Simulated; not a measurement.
# ZrOs: a trial structure relaxed

Where does ZrOs go from the start given, random cell with space group Ama2 (No. 40)?

Computed with an electronic-structure code (DFT PBE, scalar-relativistic, plane waves, PAW, unless a step's input says otherwise).

### Step 1. The starting structure

Symmetry: Ama2, No. 40, orthorhombic system. The conventional cell has a = 5.941 Å, b = 5.789 Å, c = 4.593 Å, α = 90.00°, β = 90.00°, γ = 90.00°. Zr (site symmetry m) has 1 Os at 1.83 Å as nearest neighbours. Os (site symmetry m) has 1 Zr at 1.83 Å as nearest neighbours.

Coordinates:

```xyz
4
Lattice="5.9412 0.0000 0.0000 0.0000 2.8946 2.2966 0.0000 -2.8946 2.2966" Properties=species:S:1:pos:R:3 pbc="T T T"
Zr    1.4853   -0.0875    3.3082
Zr    4.4559    0.0875    3.3082
Os    4.4559    0.5442    1.5311
Os    1.4853   -0.5442    1.5311
```

### Step 2. Rough relaxation on the coarse mesh

Contents of input.yaml:

```yaml
crystal:
  lattice:
    - [5.9412384594, 0.0, 0.0]
    - [0.0, 2.8945925253, 2.2966489269]
    - [0.0, -2.8945925253, 2.2966489269]
  atoms:
    - { symbol: Zr, position: [0.25, 0.7051212878, 0.7353355187] }
    - { symbol: Zr, position: [0.75, 0.7353355187, 0.7051212878] }
    - { symbol: Os, position: [0.75, 0.4273403151, 0.2393263516] }
    - { symbol: Os, position: [0.25, 0.2393263516, 0.4273403151] }
basis:
  ecutwfc: 420
kpoints:
  mp_grid: { grid: [4, 6, 6] }
hamiltonian:
  xc: pbe
scf:
  occupations: { method: gaussian, width: 0.1 }
  lower_state_search: "off"
output:
  forces: true
  stress: true
  eigenvalues: true
relax:
  adjacent_minimum: "off"
  f_tol: 0.04
  max_steps: 70
  cell: { stress_tol: 0.4 }
```

Launch:

```bash
dft run input.yaml --threads 1 --pin off --max-ram 2560MiB --backend cpu --events-out ev --progress --plain --runs-dir out
```

Standard output:

```text
Warning: RAYON_NUM_THREADS=1 ignored (pool sized by the plan → 1); use --threads N
Engine: dft, aarch64-unknown-linux-gnu
Pseudopotentials: kind: paw
Pseudopotential: Zr, paw, valence charge 12, recommended cutoff 420 eV (normal), Zr.paw
Pseudopotential: Os, paw, valence charge 16, recommended cutoff 420 eV (normal), Os.paw
Functional definition: PBE
  parameter kappa = 0.804
  parameter beta = 0.06672455060314922
  exchange = pbe_x(kappa = kappa, mu = beta*pi^2/3)
  correlation = pbe_c(beta = beta)
Crystal: 4 atoms, lattice volume = 78.993 Å³
Basis set: ecut = 420 eV, 1533 PW (Γ), exchange–correlation on 80×50×50 points (8 copies of the dense FFT grid, shifted against one another)
Bands: 34, of which v1, the nominal top of the filled ones, is band 28 counted from 1 (27 counted from 0)
Symmetry: 4 space group operations
Space group: Ama2 (ITA 40), of the structure as read, at distance tolerance 4.3e-5 Å
k-points: 39 of 144 (time reversal used)
Non-local potential: Zr, projectors of the file, l = 0: 3, l = 1: 2, l = 2: 2, l = 3: 2
Non-local potential: Os, projectors of the file, l = 0: 3, l = 1: 2, l = 2: 2, l = 3: 1
PAW form: soft (Blöchl's): semilocal exchange-correlation on the pseudo side does not see the compensation charge
PAW one-centre angular grid: Zr, 590 points (default); XC on 64 Gauss nodes
PAW one-centre angular grid: Os, 590 points (default); XC on 64 Gauss nodes
Initial density: superposition of atomic densities (neutral atoms: chi_scale 0, normalization atom), corrected by the library's trained network
Initial wavefunctions: pseudopotential atomic-orbital guess
Functional: x = pbe(κ = 0.804, μ = 0.2195149727645171), c = pbe(β = 0.06672455060314922)
SCF iter   1: F=—  HF=-31123.941986 eV  |F-HF|=—  |Δ(HF+E_count)|=         —  Δρ=2.43e-2  dr2=5.80e-1  ethr=1.77e-3  ⟨swp⟩=5.0  Hψ=4878  notcnv=0
preconditioner: auto → Kerker (q_TF=auto, 2.576 Å⁻¹)  [metal: Δε(μ)=0.055 eV  Ē_g=5.295 eV  σ=0.100 eV  W_gap=0.30  n_scr=22 (ndim 8)  ℏωp=20.5 eV  f_vac=0.000  D(μ)=3.06/eV (n_scr^D=22)]
SCF iter   2: F=—  HF=-31123.808544 eV  |F-HF|=—  |Δ(HF+E_count)|=   1.33e-1  Δρ=1.31e-2  dr2=1.76e-1  ethr=1.04e-3  ⟨swp⟩=2.0  Hψ=1811  notcnv=0  defer=54
SCF iter   3: F=—  HF=-31123.762345 eV  |F-HF|=—  |Δ(HF+E_count)|=   4.62e-2  Δρ=1.91e-3  dr2=3.03e-3  ethr=3.14e-4  ⟨swp⟩=2.1  Hψ=2138  notcnv=0  defer=54
SCF iter   4: F=—  HF=-31123.761803 eV  |F-HF|=—  |Δ(HF+E_count)|=   5.43e-4  Δρ=5.67e-4  dr2=4.27e-4  ethr=5.41e-6  ⟨swp⟩=2.1  Hψ=2180  notcnv=0  defer=54
SCF iter   5: F=—  HF=-31123.761705 eV  |F-HF|=—  |Δ(HF+E_count)|=   9.76e-5  Δρ=1.30e-4  dr2=1.53e-5  ethr=7.62e-7  ⟨swp⟩=2.1  Hψ=1871  notcnv=0  defer=54
SCF iter   6: F=—  HF=-31123.761709 eV  |F-HF|=—  |Δ(HF+E_count)|=   4.49e-6  Δρ=3.36e-5  dr2=8.57e-7  ethr=2.72e-8  ⟨swp⟩=2.1  Hψ=1774  notcnv=0  defer=54
SCF iter   7: F=-31123.761710 eV  HF=-31123.761710 eV  |F-HF|=5.89e-9  |Δ(HF+E_count)|=   1.34e-7  Δρ=7.32e-6  dr2=3.92e-8  ethr=1.79e-10  ⟨swp⟩=8.6  Hψ=5595  notcnv=0
SCF 1 converged in 7 iterations: F = -31123.761710 eV  dr2 = 3.92e-8
relax step   1: F+E_penalty+E_count = -31123.76170960 eV  Δ(F+E_penalty+E_count) = +0.000e0 eV  max|allowed force component| = 2.019e1 eV/Å  Δτ_max = 0.0000 Å  P = +63.757 GPa  Ω = 78.993 Å³  (7 SCF iters, dr2 threshold 1.00e-7 eV, accepted)
Crystal: 4 atoms, lattice volume = 84.547 Å³
Basis set: ecut = 420 eV, 1639 PW (Γ), exchange–correlation on 80×50×50 points (8 copies of the dense FFT grid, shifted against one another)
Initial density: handed on by an earlier stage of this run
Initial wavefunctions: those handed on with the density
SCF iter   1: F=—  HF=-31133.341216 eV  |F-HF|=—  |Δ(HF+E_count)|=         —  Δρ=5.04e-2  dr2=3.32e0  ethr=3.10e-3  ⟨swp⟩=6.9  Hψ=5478  notcnv=0
preconditioner: auto → Kerker (q_TF=auto, 2.547 Å⁻¹)  [metal: Δε(μ)=0.028 eV  Ē_g=4.211 eV  σ=0.100 eV  W_gap=0.15  n_scr=22 (ndim 8)  ℏωp=19.8 eV  f_vac=0.000  D(μ)=2.76/eV (n_scr^D=22)]
SCF iter   2: F=—  HF=-31132.635531 eV  |F-HF|=—  |Δ(HF+E_count)|=   7.06e-1  Δρ=2.66e-2  dr2=9.49e-1  ethr=3.10e-3  ⟨swp⟩=2.3  Hψ=2170  notcnv=0  defer=54
SCF iter   3: F=—  HF=-31132.365744 eV  |F-HF|=—  |Δ(HF+E_count)|=   2.70e-1  Δρ=3.43e-3  dr2=1.16e-2  ethr=1.70e-3  ⟨swp⟩=2.0  Hψ=1959  notcnv=0  defer=54
SCF iter   4: F=—  HF=-31132.364217 eV  |F-HF|=—  |Δ(HF+E_count)|=   1.53e-3  Δρ=1.18e-3  dr2=1.78e-3  ethr=2.08e-5  ⟨swp⟩=2.0  Hψ=1965  notcnv=0  defer=54
SCF iter   5: F=—  HF=-31132.363851 eV  |F-HF|=—  |Δ(HF+E_count)|=   3.66e-4  Δρ=2.43e-4  dr2=6.33e-5  ethr=3.19e-6  ⟨swp⟩=2.0  Hψ=1713  notcnv=0  defer=54
SCF iter   6: F=—  HF=-31132.363805 eV  |F-HF|=—  |Δ(HF+E_count)|=   4.65e-5  Δρ=6.50e-5  dr2=3.29e-6  ethr=1.13e-7  ⟨swp⟩=2.0  Hψ=1788  notcnv=0  defer=54
SCF iter   7: F=-31132.363805 eV  HF=-31132.363805 eV  |F-HF|=2.18e-8  |Δ(HF+E_count)|=   5.52e-7  Δρ=1.33e-5  dr2=1.31e-7  ethr=7.14e-10  ⟨swp⟩=9.1  Hψ=5985  notcnv=0
SCF 2 converged in 7 iterations: F = -31132.363805 eV  dr2 = 1.31e-7
relax step   2: F+E_penalty+E_count = -31132.36380511 eV  Δ(F+E_penalty+E_count) = -8.602e0 eV  max|allowed force component| = 2.874e0 eV/Å  Δτ_max = 0.1811 Å  P = +5.501 GPa  Ω = 84.547 Å³  energy of the carried Pulay correction = -4.903e-3 eV  (7 SCF iters, dr2 threshold 4.00e-7 eV, accepted)
Crystal: 4 atoms, lattice volume = 79.849 Å³
Basis set: ecut = 420 eV, 1599 PW (Γ), exchange–correlation on 80×50×50 points (8 copies of the dense FFT grid, shifted against one another)
iter 1 solved again at ethr=9.64e-4 eV; its pass at ethr=3.10e-3 eV (dr2=5.40e-1 eV) is discarded
SCF iter   1: F=—  HF=-31134.001679 eV  |F-HF|=—  |Δ(HF+E_count)|=         —  Δρ=2.19e-2  dr2=5.36e-1  ethr=9.64e-4  ⟨swp⟩=1.0  Hψ=7182  notcnv=0
preconditioner: auto → Kerker (q_TF=auto, 2.572 Å⁻¹)  [metal: Δε(μ)=0.027 eV  Ē_g=4.261 eV  σ=0.100 eV  W_gap=0.15  n_scr=24 (ndim 8)  ℏωp=20.4 eV  f_vac=0.000  D(μ)=3.14/eV (n_scr^D=24)]
SCF iter   2: F=—  HF=-31133.924417 eV  |F-HF|=—  |Δ(HF+E_count)|=   7.73e-2  Δρ=1.10e-2  dr2=1.31e-1  ethr=9.57e-4  ⟨swp⟩=1.0  Hψ=1326  notcnv=0
SCF iter   3: F=—  HF=-31133.896892 eV  |F-HF|=—  |Δ(HF+E_count)|=   2.75e-2  Δρ=1.46e-3  dr2=1.94e-3  ethr=2.34e-4  ⟨swp⟩=2.0  Hψ=1732  notcnv=0
SCF iter   4: F=—  HF=-31133.896557 eV  |F-HF|=—  |Δ(HF+E_count)|=   3.35e-4  Δρ=3.14e-4  dr2=8.58e-5  ethr=3.47e-6  ⟨swp⟩=2.2  Hψ=1849  notcnv=0
SCF iter   5: F=—  HF=-31133.896548 eV  |F-HF|=—  |Δ(HF+E_count)|=   9.11e-6  Δρ=7.37e-5  dr2=4.17e-6  ethr=1.53e-7  ⟨swp⟩=2.5  Hψ=2062  notcnv=0
SCF iter   6: F=-31133.896548 eV  HF=-31133.896548 eV  |F-HF|=3.66e-8  |Δ(HF+E_count)|=   4.81e-7  Δρ=1.42e-5  dr2=1.09e-7  ethr=7.14e-10  ⟨swp⟩=6.0  Hψ=5769  notcnv=0
SCF 3 converged in 6 iterations: F = -31133.896548 eV  dr2 = 1.09e-7
relax step   3: F+E_penalty+E_count = -31133.89654824 eV  Δ(F+E_penalty+E_count) = -1.533e0 eV  max|allowed force component| = 1.463e0 eV/Å  Δτ_max = 0.1251 Å  P = +2.620 GPa  Ω = 79.849 Å³  energy of the carried Pulay correction = -7.780e-4 eV  (6 SCF iters, dr2 threshold 4.00e-7 eV, accepted)
[... from here on, the SCF cycles and remarks between the steps are left out ...]
relax step   4: F+E_penalty+E_count = -31134.98867346 eV  Δ(F+E_penalty+E_count) = -1.092e0 eV  max|allowed force component| = 1.028e0 eV/Å  Δτ_max = 0.1950 Å  P = +4.423 GPa  Ω = 75.437 Å³  energy of the carried Pulay correction = +3.324e-3 eV  (6 SCF iters, dr2 threshold 4.00e-7 eV, accepted)
relax step   5: F+E_penalty+E_count = -31135.49994814 eV  Δ(F+E_penalty+E_count) = -5.113e-1 eV  max|allowed force component| = 4.637e-1 eV/Å  Δτ_max = 0.1949 Å  P = +5.853 GPa  Ω = 73.877 Å³  energy of the carried Pulay correction = +4.831e-3 eV  (6 SCF iters, dr2 threshold 4.00e-7 eV, accepted)
relax step   6: F+E_penalty+E_count = -31135.74717159 eV  Δ(F+E_penalty+E_count) = -2.472e-1 eV  max|allowed force component| = 3.308e-1 eV/Å  Δτ_max = 0.2000 Å  P = +1.907 GPa  Ω = 75.537 Å³  energy of the carried Pulay correction = +3.229e-3 eV  (6 SCF iters, dr2 threshold 4.00e-7 eV, accepted)
relax step   7: F+E_penalty+E_count = -31135.78783955 eV  Δ(F+E_penalty+E_count) = -4.067e-2 eV  max|allowed force component| = 2.935e-1 eV/Å  Δτ_max = 0.0724 Å  P = +1.025 GPa  Ω = 76.058 Å³  energy of the carried Pulay correction = +2.732e-3 eV  (6 SCF iters, dr2 threshold 4.00e-7 eV, accepted)
relax step   8: F+E_penalty+E_count = -31135.78116339 eV  Δ(F+E_penalty+E_count) = +6.676e-3 eV  max|allowed force component| = 4.234e-1 eV/Å  Δτ_max = 0.1952 Å  P = +2.356 GPa  Ω = 76.259 Å³  energy of the carried Pulay correction = +2.542e-3 eV  (6 SCF iters, dr2 threshold 4.00e-7 eV, rejected (line search))
relax step   9: F+E_penalty+E_count = -31135.81066027 eV  Δ(F+E_penalty+E_count) = -2.282e-2 eV  max|allowed force component| = 1.620e-1 eV/Å  Δτ_max = 0.0953 Å  P = -1.202 GPa  Ω = 77.120 Å³  energy of the carried Pulay correction = +1.732e-3 eV  (7 SCF iters, accepted)
relax step  10: F+E_penalty+E_count = -31135.81492236 eV  Δ(F+E_penalty+E_count) = -4.262e-3 eV  max|allowed force component| = 1.327e-2 eV/Å  Δτ_max = 0.0239 Å  P = -0.281 GPa  Ω = 76.876 Å³  energy of the carried Pulay correction = +1.961e-3 eV  (6 SCF iters, dr2 threshold 4.00e-7 eV, accepted)
relax step  11: F+E_penalty+E_count = -31135.81573230 eV  Δ(F+E_penalty+E_count) = -8.099e-4 eV  max|allowed force component| = 1.373e-2 eV/Å  Δτ_max = 0.0120 Å  P = +0.161 GPa  Ω = 76.604 Å³  energy of the carried Pulay correction = +2.217e-3 eV  (6 SCF iters, dr2 threshold 4.00e-7 eV, accepted)
relax step  12: F+E_penalty+E_count = -31135.82703527 eV  Δ(F+E_penalty+E_count) = -1.130e-2 eV  max|allowed force component| = 1.426e-2 eV/Å  Δτ_max = 0.0000 Å  P = +0.356 GPa  Ω = 76.604 Å³  stress off target by 8.73e-1 GPa  SCF on the basis re-selected at this cell (its energy is not comparable with the rows above)  (6 SCF iters)
relax step  13: F+E_penalty+E_count = -31135.82761988 eV  Δ(F+E_penalty+E_count) = -5.846e-4 eV  max|allowed force component| = 7.345e-3 eV/Å  Δτ_max = 0.0037 Å  P = +0.028 GPa  Ω = 76.776 Å³  energy of the carried Pulay correction = -4.804e-5 eV  (6 SCF iters, dr2 threshold 4.00e-7 eV, accepted)
iter 1 solved again at ethr=6.75e-8 eV; its pass at ethr=3.10e-3 eV (dr2=3.78e-5 eV) is discarded
SCF iter   1: F=—  HF=-31135.827634 eV  |F-HF|=—  |Δ(HF+E_count)|=         —  Δρ=1.66e-5  dr2=5.88e-9  ethr=6.75e-8  ⟨swp⟩=3.1  Hψ=7921  notcnv=0
eigensolver tolerance schedule: the retry pair's looser diagonalisation over-reported the residual by 6427.98 of it (diagonalisation noise at 0.16 of the residual, at the tolerance the schedule requests for it); recorded, not acted on — ethr = c·dr2/N_el stays at c = 1.0e-1
preconditioner: auto → Kerker (q_TF=auto, 2.589 Å⁻¹)  [metal: Δε(μ)=0.013 eV  Ē_g=4.250 eV  σ=0.100 eV  W_gap=0.07  n_scr=24 (ndim 8)  ℏωp=20.8 eV  f_vac=0.000  D(μ)=4.09/eV (n_scr^D=36)]
SCF iter   2: F=—  HF=-31135.827654 eV  |F-HF|=—  |Δ(HF+E_count)|=   1.98e-5  Δρ=8.43e-6  dr2=1.54e-9  ethr=1.05e-11  ⟨swp⟩=3.0  Hψ=3225  notcnv=0
iter 3 did not close the SCF: its close was put off for the readings that it lacked (scf_convergence_deferred on its scf_iter line)
SCF iter   3: F=-31135.827654 eV  HF=-31135.827654 eV  |F-HF|=4.91e-10  |Δ(HF+E_count)|=   1.71e-7  Δρ=5.47e-7  dr2=5.12e-11  ethr=2.76e-12  ⟨swp⟩=1.3  Hψ=1638  notcnv=0
iter 4 did not close the SCF: its close was put off for the readings that it lacked (scf_convergence_deferred on its scf_iter line)
SCF iter   4: F=-31135.827654 eV  HF=-31135.827654 eV  |F-HF|=1.82e-11  |Δ(HF+E_count)|=  5.28e-10  Δρ=1.23e-7  dr2=5.76e-12  ethr=1.00e-12  ⟨swp⟩=1.0  Hψ=1326  notcnv=0
iter 5 did not close the SCF: its close was put off for the readings that it lacked (scf_convergence_deferred on its scf_iter line)
SCF iter   5: F=-31135.827654 eV  HF=-31135.827654 eV  |F-HF|=3.64e-12  |Δ(HF+E_count)|=    0.00e0  Δρ=2.94e-8  dr2=4.24e-13  ethr=1.00e-12  ⟨swp⟩=1.0  Hψ=1326  notcnv=0
iter 6 did not close the SCF: its close was put off for the readings that it lacked (scf_convergence_deferred on its scf_iter line)
SCF iter   6: F=-31135.827654 eV  HF=-31135.827654 eV  |F-HF|=3.64e-12  |Δ(HF+E_count)|=  7.28e-12  Δρ=7.82e-9  dr2=2.30e-14  ethr=1.00e-12  ⟨swp⟩=1.0  Hψ=1326  notcnv=0
SCF iter   7: F=-31135.827654 eV  HF=-31135.827654 eV  |F-HF|=0.00e0  |Δ(HF+E_count)|=  7.28e-12  Δρ=3.18e-9  dr2=2.77e-15  ethr=1.00e-12  ⟨swp⟩=1.0  Hψ=2820  notcnv=0
SCF 14 converged in 7 iterations: F = -31135.827654 eV  dr2 = 2.77e-15
relax step  14: F+E_penalty+E_count = -31135.82765425 eV  Δ(F+E_penalty+E_count) = -3.437e-5 eV  max|allowed force component| = 7.347e-3 eV/Å  Δτ_max = 0.0000 Å  P = +0.028 GPa  Ω = 76.776 Å³  stress off target by 1.92e-1 GPa  SCF on the basis re-selected at this cell (its energy is not comparable with the rows above)  (7 SCF iters)
basis re-selected at this cell: Δ(F+E_penalty+E_count) = -3.437e-5 eV, ΔP = +0.000 GPa vs the last step (what re-selecting the basis moved, of the pressure what is left beyond the Pulay correction that the steps carried, after the strain that the cell walked since its last selection, with what the two solves' SCF thresholds leave and, on support functions, any second-order correction that the steps lacked; it is no measure of the basis error at this ecutwfc). This SCF's stress stands 1.92e-1 GPa from its target on what of the cell is left free (relax.cell.stress_tol is 4.00e-1 GPa) and its largest allowed force component is 7.35e-3 eV/Å (relax.f_tol is 4.00e-2 eV/Å): within both
SCF converged after 7 iterations
Free energy (F): -31135.827654 eV
Harris-Foulkes:  -31135.827654 eV  (|F-HF|=0.00e0)
Internal energy: -31135.807200 eV  (E = F + TS)
E sigma→0 (E₀):  -31135.817427 eV
Entropy (-TS):   -0.020454 eV (-5.113 meV/atom)
Fermi energy:    17.305635 eV
--- Per-component energies (eV) ---
  E_band       = -476.638437
  E_kinetic    = 1798.410719
  E_local      = -3539.891476  (includes V_loc(G=0)·N_el)
  E_nonlocal   = 157.594348
  E_hartree    = 1319.317947
  E_xc         = -857.064197
  E_vxc        = -950.252183  (∫ρ·V_xc dr)
  E_paw        = -23932.370676  (= ΣΔE_a)
  E_vpaw       = -581.135637  (= ΣTr[D̂ρ^β])
  E_aug_tail   = -0.000101  (compensation charges beyond the density's cutoff)
  E_ewald      = -6081.803766
  E_smearing   = -0.020454  (= −TS)
  E_closure    = 0.000000  (closes the sum)
  Σ components = -31135.827654   (vs F -31135.827654, Δ=0.00e0)
--- Forces (eV/Å), atoms counted from 1 ---
  atom   1  Zr    -0.00000000    -0.00734655     0.00038740
  atom   2  Zr     0.00000000     0.00734655     0.00038740
  atom   3  Os    -0.00000000    -0.00204454    -0.00038740
  atom   4  Os     0.00000000     0.00204454    -0.00038740
  max |Σ_I F_I| component: 1.14e-9 eV/Å
--- Stress (GPa, compression-positive) ---
       -0.040182       0.000000       0.000000
        0.000000      -0.066733      -0.000000
        0.000000      -0.000000       0.191634
  P = ⅓ Tr σ = 0.0282 GPa (0.282 kbar)
--- Band table (eV; the first three rows and the last of 39) ---
  k-point 0: bands = ["-67.7691", "-67.7626", "-31.2272", "-31.1657", "-27.3575", "-27.3054", "-27.2690", "-27.2423", "-27.2357", "-27.2302", "-9.4915", "-9.3310", "-9.2275", "-9.2268", "-9.1878", "-9.0613", "10.2828", "12.8897", "13.0237", "13.5606", "13.7167", "14.3363", "15.0570", "15.0697", "15.3688", "16.1110", "16.4464", "16.7651", "17.7082", "18.7916", "19.4428", "19.9124", "21.5375", "21.8533"]
  k-point 1: bands = ["-67.7690", "-67.7626", "-31.2306", "-31.1685", "-27.3561", "-27.3048", "-27.2667", "-27.2398", "-27.2311", "-27.2304", "-9.4849", "-9.3524", "-9.2748", "-9.2368", "-9.2055", "-9.0660", "10.6915", "13.2841", "13.3492", "13.8812", "14.0311", "14.7072", "14.7849", "15.1027", "15.5717", "16.1467", "16.5162", "16.5198", "17.5177", "18.5105", "19.1666", "20.2237", "20.8367", "21.5770"]
  k-point 2: bands = ["-67.7689", "-67.7626", "-31.2373", "-31.1740", "-27.3532", "-27.3037", "-27.2630", "-27.2329", "-27.2328", "-27.2207", "-9.4712", "-9.3987", "-9.3577", "-9.2722", "-9.2318", "-9.0760", "11.7667", "13.8636", "14.4178", "14.5149", "14.6977", "14.8366", "15.0380", "15.7135", "15.7710", "15.9116", "16.4146", "16.7293", "17.8654", "17.9971", "18.0641", "19.0698", "19.9010", "20.1627"]
  k-point 38: bands = ["-67.7655", "-67.7655", "-31.1909", "-31.1909", "-27.3352", "-27.3352", "-27.2517", "-27.2517", "-27.2515", "-27.2515", "-9.4580", "-9.4580", "-9.2953", "-9.2953", "-9.1450", "-9.1450", "12.8521", "12.8521", "14.1809", "14.1809", "14.4436", "14.4436", "14.7087", "14.7087", "16.9038", "16.9038", "17.1016", "17.1016", "18.4402", "18.4402", "19.8970", "19.8970", "20.3247", "20.3247"]
--- Relaxed structure (12 steps of the walk, 11 accepted, 2 SCFs on fresh bases) ---
  F+E_penalty+E_count = -31135.82765425 eV   max|allowed force component| = 7.347e-3 eV/Å   (the final SCF, on the basis selected at the relaxed cell)
  cell:  # Å, volume = 76.7765 Å³
    - [5.221094623054441, 5.647821825777444e-17, 8.333699087248158e-33]
    - [2.7516388969805083e-17, 2.7497579692806524, 2.6738816707279107]
    - [-2.7516388969805076e-17, -2.7497579692806524, 2.6738816707279107]
  atoms:
    - { symbol: Zr, position: [0.25, 0.6147011568389844, 0.93884747045261] }
    - { symbol: Zr, position: [0.7499999999999999, 0.93884747045261, 0.6147011568389844] }
    - { symbol: Os, position: [0.7499999999999999, 0.42061635348260396, 0.13295849242580185] }
    - { symbol: Os, position: [0.25, 0.13295849242580185, 0.42061635348260396] }
```

Wall time 4.1 min (1 thread of Arm Neoverse N1, shared host); peak memory 0.38 GiB.

The steps of the relaxation:

```
step  energy from step 1 (eV/cell)  largest force component (eV/Å)  pressure (GPa)  volume (Å³)
   1                        0.0000                         20.1859           63.76        78.99
   2                       -8.6021                          2.8737            5.50        84.55
   3                      -10.1348                          1.4626            2.62        79.85
   4                      -11.2270                          1.0281            4.42        75.44
   5                      -11.7382                          0.4637            5.85        73.88
   6                      -11.9855                          0.3308            1.91        75.54
   7                      -12.0261                          0.2935            1.02        76.06
   8                      -12.0195                          0.4234            2.36        76.26
   9                      -12.0490                          0.1620           -1.20        77.12
  10                      -12.0532                          0.0133           -0.28        76.88
  11                      -12.0540                          0.0137            0.16        76.60
  12                      -12.0653                          0.0143            0.36        76.60
  13                      -12.0659                          0.0073            0.03        76.78
  14                      -12.0659                          0.0073            0.03        76.78
```

Step 1 is the start. Steps 12, 14 each repeat the geometry before them on a plane-wave basis chosen anew, so the energy can jump there without any move. Step 8 was tried and not accepted.

Lengths and angles in the start's conventional setting:

|  | before | after | change |
| --- | --- | --- | --- |
| a (Å) | 5.941 | 5.221 | -12.1 % |
| b (Å) | 5.789 | 5.500 | -5.0 % |
| c (Å) | 4.593 | 5.348 | +16.4 % |
| volume (Å³/atom) | 19.75 | 19.19 | -2.8 % |
| shortest distance (Å) | 1.835 | 2.649 | +44.4 % |
| space group (0.01 Å) | Ama2 | Cmcm | changed |

(Continued in part 2 of 2.)
